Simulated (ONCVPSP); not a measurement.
# An ONCV potential for tungsten, from input to tests

Aim: build the potential from the settings below, then test how well it stands in for the atom: other configurations, scattering, ghost states and the plane-wave cutoff that it needs.

The numbers are computed with ONCVPSP 4.0.1.1 (patched build) (PBE, scalar-relativistic, spin-unpolarised reference atom).

## (1) The design

The settings as typed:

```
element                 : tungsten (W, Z = 74)
type                    : optimised norm-conserving Vanderbilt (ONCV)
frozen core             : [Kr] 4d10 4f14
valence charge          : 14
reference configuration : 5s2 5p6 5d4 6s1 (charge +1)
partial waves           : 5s+6s: rc 1.90 bohr, ncon 3, nbas 6, qcut 7.4 1/bohr, 2 projectors; 5p: rc 1.40 bohr, ncon 4, nbas 8, qcut 6.6 1/bohr, 2 projectors, debl 3.2 Ha; 5d: rc 2.50 bohr, ncon 4, nbas 9, qcut 4.9 1/bohr, 2 projectors, debl 0.7 Ha
local potential         : polynomial inside 0.90 bohr (lpopt 5, dvloc0 0 Ha)
core correction         : polynomial model core, fcfact 0.75
```

The nodes and maxima of the atom's own shells, from an earlier all-electron run, set the scale for the radii.

All-electron outer shells of the reference configuration (PBE, scalar-relativistic, ld1.x):

```tsv
shell	level (eV)	outermost node (bohr)	outermost maximum (bohr)
5s	-86.56	0.53	0.96
5p	-50.72	0.57	1.09
4f	-40.69	–	0.43
6s	-12.18	1.28	2.58
5d	-11.73	0.63	1.49
6p	-6.81	1.52	3.35
```

## (2) Generating the potential

File W.dat:

```
# ATOM AND REFERENCE CONFIGURATION
# atsym  z   nc   nv     iexc    psfile
  W 74.00   10    4        4      upf
#
#   n    l    f
    1    0    2.00
    2    0    2.00
    2    1    6.00
    3    0    2.00
    3    1    6.00
    3    2   10.00
    4    0    2.00
    4    1    6.00
    4    2   10.00
    4    3   14.00
    5    0    2.00
    5    1    6.00
    5    2    4.00
    6    0    1.00
#
# PSEUDOPOTENTIAL AND OPTIMIZATION
# lmax
    2
#
#   l,   rc,      ep,       ncon, nbas, qcut
    0    1.90    0.00    3    6    7.40
    1    1.40    0.00    4    8    6.60
    2    2.50    0.00    4    9    4.90
#
# LOCAL POTENTIAL
# lloc, lpopt,  rc(5),   dvloc0
    4    5    0.90    0.00
#
# VANDERBILT-KLEINMAN-BYLANDER PROJECTORs
# l, nproj, debl
    0    2    3.00
    1    2    3.20
    2    2    0.70
#
# MODEL CORE CHARGE
# icmod, fcfact, rcfact
    1    0.75    0.00
#
# LOG DERIVATIVE ANALYSIS
# epsh1, epsh2, depsh
   -5.00    5.00    0.04
#
# OUTPUT GRID
# rlmax, drl
    6.00    0.01
#
# TEST CONFIGURATIONS
# ncnf
    4
# nvcnf
#   n    l    f
    4
    5    0    2.00
    5    1    6.00
    5    2    4.00
    6    0    2.00
#
    4
    5    0    2.00
    5    1    6.00
    5    2    4.00
    6    0    0.00
#
    4
    5    0    2.00
    5    1    6.00
    5    2    3.00
    6    0    0.00
#
    4
    5    0    2.00
    5    1    6.00
    5    2    4.00
    6    0    1.50
#
```

Run with:

```console
$ oncvpsp.x < W.dat > W.out
```

The output, W.out (without the consistency checks and plot data):

```text
ONCVPSP  (Optimized Norm-Conservinng Vanderbilt PSeudopotential)
scalar-relativistic version 4.0.1.1, modified

#   n    l    f        energy (Ha)
    1    0    2.00    -2.5542934E+03
    2    0    2.00    -4.4108744E+02
    2    1    6.00    -3.8574369E+02
    3    0    2.00    -1.0179738E+02
    3    1    6.00    -8.5410919E+01
    3    2   10.00    -6.6577393E+01
    4    0    2.00    -2.1219298E+01
    4    1    6.00    -1.5845317E+01
    4    2   10.00    -9.0372292E+00
    4    3   14.00    -1.4953418E+00
    5    0    2.00    -3.1811419E+00
    5    1    6.00    -1.8637953E+00
    5    2    4.00    -4.3098130E-01
    6    0    1.00    -4.4766545E-01

Reference configufation results
  iterations    29
  all-electron total energy (Ha)   -1.61421869D+04

Begin loop to  construct optimized pseudo wave functions
and semi-local pseudopoentials for all angular momenta

Calculating optimized projector #   1

 for l=   0

    Fraction of norm inside rc  0.977577
    Optimizing pswf for qcut=   7.40 a_B^-1,  ecut=  27.40 Ha
    Residual kinetic energy error=  2.18D-07 Ha

    Energy error per electron        Cutoff
         Ha          eV             Ha
         0.01000     0.27211       12.51
         0.00100     0.02721       17.15
         0.00010     0.00272       20.70
         0.00001     0.00027       23.37

Calculating optimized projector #   2

 for l=   0

    Fraction of norm inside rc  0.116712
    Optimizing pswf for qcut=   7.40 a_B^-1,  ecut=  27.40 Ha
    Residual kinetic energy error=  1.91D-07 Ha

    Energy error per electron        Cutoff
         Ha          eV             Ha
         0.01000     0.27211        9.90
         0.00100     0.02721       16.06
         0.00010     0.00272       20.11
         0.00001     0.00027       23.13

   Wellstate for l =  1  n =  7
     eigenvalue =   1.3362
     asymptotic potential =   1.8362
     half-point radius =  3.4743

Calculating optimized projector #   1

 for l=   1

    Fraction of norm inside rc  0.682808
    Optimizing pswf for qcut=   6.59 a_B^-1,  ecut=  21.69 Ha
    Residual kinetic energy error=  1.75D-03 Ha

    Energy error per electron        Cutoff
         Ha          eV             Ha
         0.01000     0.27211       15.09
         0.00100     0.02721       32.11
         0.00010     0.00272       97.64
         0.00001     0.00027      115.81

Calculating optimized projector #   2

 for l=   1

    Fraction of norm inside rc  0.049834
    Optimizing pswf for qcut=   6.59 a_B^-1,  ecut=  21.69 Ha
    Residual kinetic energy error=  1.01D-03 Ha

    Energy error per electron        Cutoff
         Ha          eV             Ha
         0.01000     0.27211        8.77
         0.00100     0.02721       21.78
         0.00010     0.00272       44.18
         0.00001     0.00027      103.77

   Wellstate for l =  2  n =  6
     eigenvalue =   0.2690
     asymptotic potential =   0.7690
     half-point radius =  4.5357

Calculating optimized projector #   1

 for l=   2

    Fraction of norm inside rc  0.780212
    Optimizing pswf for qcut=   4.90 a_B^-1,  ecut=  12.03 Ha
    Residual kinetic energy error=  1.17D-04 Ha

    Energy error per electron        Cutoff
         Ha          eV             Ha
         0.01000     0.27211        8.30
         0.00100     0.02721       10.37
         0.00010     0.00272       12.39
         0.00001     0.00027       45.30

Calculating optimized projector #   2

 for l=   2

    Fraction of norm inside rc  0.170044
    Optimizing pswf for qcut=   4.90 a_B^-1,  ecut=  12.03 Ha
    Residual kinetic energy error=  1.59D-04 Ha

    Energy error per electron        Cutoff
         Ha          eV             Ha
         0.01000     0.27211        8.28
         0.00100     0.02721       10.54
         0.00010     0.00272       12.45
         0.00001     0.00027       25.63

Construct Vanderbilt / Kleinmman-Bylander projectors

B matrix Hermiticity error, ll=   0
   1   2    3.9425E-04

  Orthonormal projector coefficients  1.9255E+01  1.7877E+00

B matrix Hermiticity error, ll=   1
   1   2   -4.2614E-04

  Orthonormal projector coefficients  1.6947E+01  2.5109E+00

B matrix Hermiticity error, ll=   2
   1   2    6.2470E-05

  Orthonormal projector coefficients  7.8687E+00 -1.2112E+00

Model core correction analysis
  based on d2Exc/dn_idn_j

d2excae - all-electron derivatives

   -2.853698D-02   -2.483153D-02   -1.117907D-02   -1.885616D-03
   -2.483407D-02   -2.495787D-02   -1.498125D-02   -2.760098D-03
   -1.122916D-02   -1.514872D-02   -1.673854D-02   -6.964959D-03
   -1.995062D-03   -3.181629D-03   -8.067810D-03   -7.088892D-03

d2excps - pseudofunction derivatives with no core correction

   -5.123402D-02   -3.454588D-02   -1.211211D-02   -4.216520D-03
   -3.454983D-02   -3.212244D-02   -1.645634D-02   -3.552407D-03
   -1.216458D-02   -1.663139D-02   -1.859062D-02   -7.298210D-03
   -4.332500D-03   -3.993185D-03   -8.451682D-03   -7.398529D-03

rms 2nd derivative error    6.970198E-03

Polynomial model core charge

d2excps - pseudofunction derivatives with core correction

   -2.386556D-02   -2.221994D-02   -1.002086D-02   -1.626241D-03
   -2.222236D-02   -2.451145D-02   -1.483540D-02   -2.558758D-03
   -1.007085D-02   -1.500277D-02   -1.780052D-02   -7.017007D-03
   -1.735634D-03   -2.980268D-03   -8.120003D-03   -6.949229D-03

rms 2nd derivative error    1.576329E-03

Pseudoatom total energy  -68.120210

Diagnostic tests using Vanderbilt-Kleinman-Bylander pseudopotentials
  1 or more projectors used as specified by nproj input data

   l    rcore       rmatch      e in        delta e   norm test  slope test

   0   1.9067855   1.9646796  -3.1811419   0.0000070   1.0003221   1.0003053
   0   1.9067855   1.9646796  -0.4476654   0.0000050   1.0000373   1.0000131

   1   1.4054158   1.4480872  -1.8637953  -0.0000174   1.0001467   1.0001720
   1   1.4054158   1.4480872   1.3362047   0.0000160   1.0005821   1.0005821

   2   2.5107817   2.5870144  -0.4309813  -0.0000013   1.0000658   1.0000698
   2   2.5107817   2.5870144   0.2690187   0.0000014   1.0001621   1.0001621

 Testing for bound ghosts
   n   l    E NL Schr. Eq   E Basis Diag.   E Cutoff

       0                       -4.427370     35.63  WARNING - GHOST(-)
   1   0       -3.181135       -3.181052     35.63
   2   0       -0.447660       -0.431775     35.63

   2   1       -1.863813       -1.863599    153.19

   3   2       -0.430983       -0.430828     70.37

 Testing for highly-localized positive-energy ghosts
       l    <radius>/rc     E Basis Diag.   E Cutoff

       2        0.674371        6.410453     70.37  WARNING - GHOST(+)

Test configuration 0

   n   l     f        eae           eps        diff
   1   0  2.0000-2554.29339267
   2   0  2.0000 -441.08744223
   2   1  6.0000 -385.74369191
   3   0  2.0000 -101.79738334
   3   1  6.0000  -85.41091876
   3   2 10.0000  -66.57739252
   4   0  2.0000  -21.21929772
   4   1  6.0000  -15.84531711
   4   2 10.0000   -9.03722917
   4   3 14.0000   -1.49534176
   5   0  2.0000   -3.18114191   -3.18113489    7.02D-06
   5   1  6.0000   -1.86379527   -1.86381270   -1.74D-05
   5   2  4.0000   -0.43098130   -0.43098262   -1.32D-06
   6   0  1.0000   -0.44766545   -0.44766048    4.97D-06

    Total energies and differences
      AE_ref= -1.61421869D+04  AE_tst= -1.61421869D+04  dif=  0.00D+00
      PS_ref= -6.81202104D+01  PS_tst= -6.81202104D+01  dif=  4.26D-14
      PSP excitation error= -4.26D-14

Test configuration 1

   n   l     f        eae           eps        diff
   1   0  2.0000-2554.01648257
   2   0  2.0000 -440.81249975
   2   1  6.0000 -385.46869021
   3   0  2.0000 -101.52222840
   3   1  6.0000  -85.13576036
   3   2 10.0000  -66.30236720
   4   0  2.0000  -20.94403960
   4   1  6.0000  -15.57010256
   4   2 10.0000   -8.76214472
   4   3 14.0000   -1.22032709
   5   0  2.0000   -2.90589091   -2.90341299    2.48D-03
   5   1  6.0000   -1.58764932   -1.58684839    8.01D-04
   5   2  4.0000   -0.16464925   -0.16456321    8.60D-05
   6   0  2.0000   -0.20995059   -0.20988759    6.30D-05

    Total energies and differences
      AE_ref= -1.61421869D+04  AE_tst= -1.61425134D+04  dif= -3.26D-01
      PS_ref= -6.81202104D+01  PS_tst= -6.84467341D+01  dif= -3.27D-01
      PSP excitation error=  6.17D-05

Test configuration 2

   n   l     f        eae           eps        diff
   1   0  2.0000-2554.61257383
   2   0  2.0000 -441.40399517
   2   1  6.0000 -386.06033646
   3   0  2.0000 -102.11383988
   3   1  6.0000  -85.72738216
   3   2 10.0000  -66.89373317
   4   0  2.0000  -21.53583630
   4   1  6.0000  -16.16181158
   4   2 10.0000   -9.35356450
   4   3 14.0000   -1.81143461
   5   0  2.0000   -3.49679521   -3.50075458   -3.96D-03
   5   1  6.0000   -2.17922323   -2.18089890   -1.68D-03
   5   2  4.0000   -0.73062511   -0.73102481   -4.00D-04

    Total energies and differences
      AE_ref= -1.61421869D+04  AE_tst= -1.61416107D+04  dif=  5.76D-01
      PS_ref= -6.81202104D+01  PS_tst= -6.75435981D+01  dif=  5.77D-01
      PSP excitation error= -3.88D-04

Test configuration 3

   n   l     f        eae           eps        diff
   1   0  2.0000-2555.09139038
   2   0  2.0000 -441.88462466
   2   1  6.0000 -386.54100199
   3   0  2.0000 -102.59157382
   3   1  6.0000  -86.20512918
   3   2 10.0000  -67.37199265
   4   0  2.0000  -22.01305344
   4   1  6.0000  -16.63916079
   4   2 10.0000   -9.83111873
   4   3 14.0000   -2.28795387
   5   0  2.0000   -3.96754052   -3.97105941   -3.52D-03
   5   1  6.0000   -2.63955155   -2.64133747   -1.79D-03
   5   2  3.0000   -1.14320517   -1.14242825    7.77D-04

    Total energies and differences
      AE_ref= -1.61421869D+04  AE_tst= -1.61406779D+04  dif=  1.51D+00
      PS_ref= -6.81202104D+01  PS_tst= -6.66107384D+01  dif=  1.51D+00
      PSP excitation error= -4.69D-04

Test configuration 4

   n   l     f        eae           eps        diff
   1   0  2.0000-2554.14912929
   2   0  2.0000 -440.94424339
   2   1  6.0000 -385.60045965
   3   0  2.0000 -101.65411103
   3   1  6.0000  -85.26764435
   3   2 10.0000  -66.43418411
   4   0  2.0000  -21.07597664
   4   1  6.0000  -15.70201826
   4   2 10.0000   -8.89399939
   4   3 14.0000   -1.35216610
   5   0  2.0000   -3.03791994   -3.03651528    1.40D-03
   5   1  6.0000   -1.72023476   -1.71976038    4.74D-04
   5   2  4.0000   -0.29311719   -0.29305072    6.65D-05
   6   0  1.5000   -0.32547335   -0.32540415    6.92D-05

    Total energies and differences
      AE_ref= -1.61421869D+04  AE_tst= -1.61423799D+04  dif= -1.93D-01
      PS_ref= -6.81202104D+01  PS_tst= -6.83132204D+01  dif= -1.93D-01
      PSP excitation error=  4.59D-05
```

Run time: 6.3 s. Hardware: 1 thread of Neoverse-N1, shared host.

Partial waves on a coarse radial grid (AE all-electron, PS pseudo):

| r (bohr) | 5d AE | 5d PS |
| --- | --- | --- |
| 0.125 | 0.2176 | 0.0021 |
| 0.250 | -0.1256 | 0.0159 |
| 0.375 | -0.3350 | 0.0506 |
| 0.500 | -0.2402 | 0.1108 |
| 0.625 | -0.0142 | 0.1962 |
| 0.750 | 0.2222 | 0.3014 |
| 0.875 | 0.4202 | 0.4173 |
| 1.000 | 0.5676 | 0.5321 |
| 1.125 | 0.6675 | 0.6340 |
| 1.250 | 0.7279 | 0.7138 |
| 1.375 | 0.7577 | 0.7667 |
| 1.500 | 0.7649 | 0.7919 |
| 1.625 | 0.7559 | 0.7917 |
| 1.750 | 0.7356 | 0.7707 |
| 1.875 | 0.7079 | 0.7349 |
| 2.000 | 0.6754 | 0.6915 |
| 2.125 | 0.6402 | 0.6471 |
| 2.250 | 0.6037 | 0.6054 |
| 2.375 | 0.5669 | 0.5670 |
| 2.500 | 0.5304 | 0.5303 |
| 2.625 | 0.4947 | 0.4947 |
| 2.750 | 0.4603 | 0.4602 |
| 2.875 | 0.4272 | 0.4272 |
| 3.000 | 0.3957 | 0.3956 |
| 3.125 | 0.3658 | 0.3657 |
| 3.250 | 0.3375 | 0.3375 |

Densities times 4π (e/bohr³); a dash where the program caps the true core:

| r (bohr) | pseudo valence | true core | model core |
| --- | --- | --- | --- |
| 0.125 | 3.9 | – | 155.9 |
| 0.375 | 6.164 | – | 131.3 |
| 0.625 | 9.077 | 110.6 | 66.68 |
| 0.875 | 9.794 | 16.76 | 16.54 |
| 1.125 | 7.732 | 3.173 | 3.173 |
| 1.375 | 4.492 | 0.7535 | 0.7535 |
| 1.625 | 2.319 | 0.2054 | 0.2054 |
| 1.875 | 1.19 | 0.06077 | 0.06077 |
| 2.125 | 0.6382 | 0.01905 | 0.01905 |
| 2.375 | 0.3725 | 0.006235 | 0.006235 |
| 2.625 | 0.2315 | 0.00211 | 0.00211 |
| 2.875 | 0.1483 | 0.0007334 | 0.0007334 |
| 3.125 | 0.09631 | 0.0002604 | 0.0002604 |

## (3) Transferability, from the output's test configurations

Energies count from the reference configuration 5s2 5p6 5d4 6s1; the error is all-electron less pseudo.

| valence configuration | charge | ΔE all-electron (eV) | error AE − PS (meV) |
| --- | --- | --- | --- |
| 5s2 5p6 5d4 6s2 | 0 | -8.883 | +1.7 |
| 5s2 5p6 5d4 6s0 | +2 | 15.680 | -11 |
| 5s2 5p6 5d3 6s0 | +3 | 41.062 | -13 |
| 5s2 5p6 5d4 6s1.5 | +0.5 | -5.251 | +1.2 |

## (4) Scattering by logarithmic derivatives

Taken from the files of the generation run. The phase is arctan(r·R′/R) of the radial function R, unwrapped, with energies in Ha. A pole is an energy at which the radial function vanishes at the test radius. The pseudo phase is shifted by a multiple of π to meet the all-electron one at the reference energy. Levels narrower than the energy grid can be missing from the poles. The last column is the largest difference on the grid between −0.5 and +0.5 Ha.

| channel | radius (bohr) | reference (Ha) | poles AE | poles PS | window around the reference with phases within 0.05 rad (Ha) | largest difference near zero (rad) |
| --- | --- | --- | --- | --- | --- | --- |
| s | 1.93 | -0.45 | -3.00, 3.92 | -4.40, -3.00, 3.87 | above -4.4 | 0.000 |
| p | 1.42 | -1.86 | 0.44 | 0.44 | below 5.0 | 0.000 |
| d | 2.54 | -0.43 | -0.09, 3.41 | -0.09, 3.56 | below 4.6 | 0.000 |

Phases (rad) along the scan:

| E (Ha) | s AE | s PS | d AE | d PS |
| --- | --- | --- | --- | --- |
| -4.96 | 1.302 | 4.443 | 1.422 | 1.422 |
| -4.48 | 1.255 | 4.391 | 1.412 | 1.412 |
| -4.00 | 1.153 | 1.154 | 1.400 | 1.400 |
| -3.52 | 0.502 | 0.503 | 1.385 | 1.385 |
| -3.04 | -1.539 | -1.539 | 1.365 | 1.365 |
| -2.56 | -1.739 | -1.739 | 1.337 | 1.337 |
| -2.08 | -1.835 | -1.835 | 1.295 | 1.296 |
| -1.60 | -1.931 | -1.931 | 1.220 | 1.220 |
| -1.12 | -2.068 | -2.068 | 1.024 | 1.024 |
| -0.64 | -2.322 | -2.322 | -0.339 | -0.339 |
| -0.16 | -2.885 | -2.885 | -1.521 | -1.521 |
| 0.32 | -3.709 | -3.710 | -1.782 | -1.782 |
| 0.80 | -4.180 | -4.180 | -2.155 | -2.154 |
| 1.28 | -4.392 | -4.392 | -3.598 | -3.584 |
| 1.76 | -4.505 | -4.506 | -4.360 | -4.352 |
| 2.24 | -4.576 | -4.577 | -4.547 | -4.540 |
| 2.72 | -4.627 | -4.628 | -4.635 | -4.627 |
| 3.20 | -4.665 | -4.667 | -4.691 | -4.681 |
| 3.68 | -4.697 | -4.700 | -4.739 | -4.723 |
| 4.16 | -4.726 | -4.731 | -4.788 | -4.762 |
| 4.64 | -4.755 | -4.761 | -4.857 | -4.806 |

## (5) Plane-wave cutoff and ghosts

Read off the output, the cutoffs (Ha) at which the residual kinetic energy of the hardest occupied pseudo-wave falls to 1 and 0.1 mHa per electron: 32 Ha and 98 Ha.

The program's own ghost test: GHOST(-) flagged for s at -120.5 eV; GHOST(+) flagged for d at 174.4 eV.

Cutoff (Ha) at which the first wave of each channel reaches a given error (Ha per electron):

| error | s | p | d |
| --- | --- | --- | --- |
| 1.0e-02 | 12.5 | 15.1 | 8.3 |
| 3.2e-03 | 15.1 | 19.6 | 9.3 |
| 1.0e-03 | 17.2 | 32.1 | 10.4 |
| 3.2e-04 | 19.0 | 80.7 | 11.4 |
| 1.0e-04 | 20.7 | 97.6 | 12.4 |
| 3.2e-05 | 22.1 | 105.7 | 25.1 |
| 1.0e-05 | 23.4 | 115.8 | 45.3 |

## (6) Outcome

| quantity | value |
| --- | --- |
| cutoffs for 1 and 0.1 mHa per electron, occupied waves | 32 Ha and 98 Ha |
| bound ghosts | s at -120.47 eV |
| GHOST(+) flags | d at 174 eV |
| largest test error (AE − PS) | -13 meV, for 5s2 5p6 5d3 6s0 |
| largest phase difference near zero energy, channels read | 0.000 rad |
| rms error of d²Exc/dn², without and with the model core | 6.97 and 1.58 mHa |

In words: It has a bound ghost (s), a state that the atom doesn't have, and that rules the file out. By total energies transferability is good: the largest error is 13 meV on 41.1 eV, for 5s2 5p6 5d3 6s0. Atomic tests can pass in spite of a ghost, since they solve only for the levels asked. The potential is of middling hardness: the looser tolerance needs 32 Ha. The tighter tolerance needs 98 Ha, and converged work needs a cutoff nearer that. At the looser tolerance the 5p wave is the slowest; 5s needs 17 Ha. Near zero energy the phases of the channels with partial waves agree within 0.001 rad. The pseudo curves have a pole with no partner nearby in the atom's: s at -4.40 Ha. The program also flags highly localised states, GHOST(+) (d). These are tests on the free atom; a crystal test is still owed.
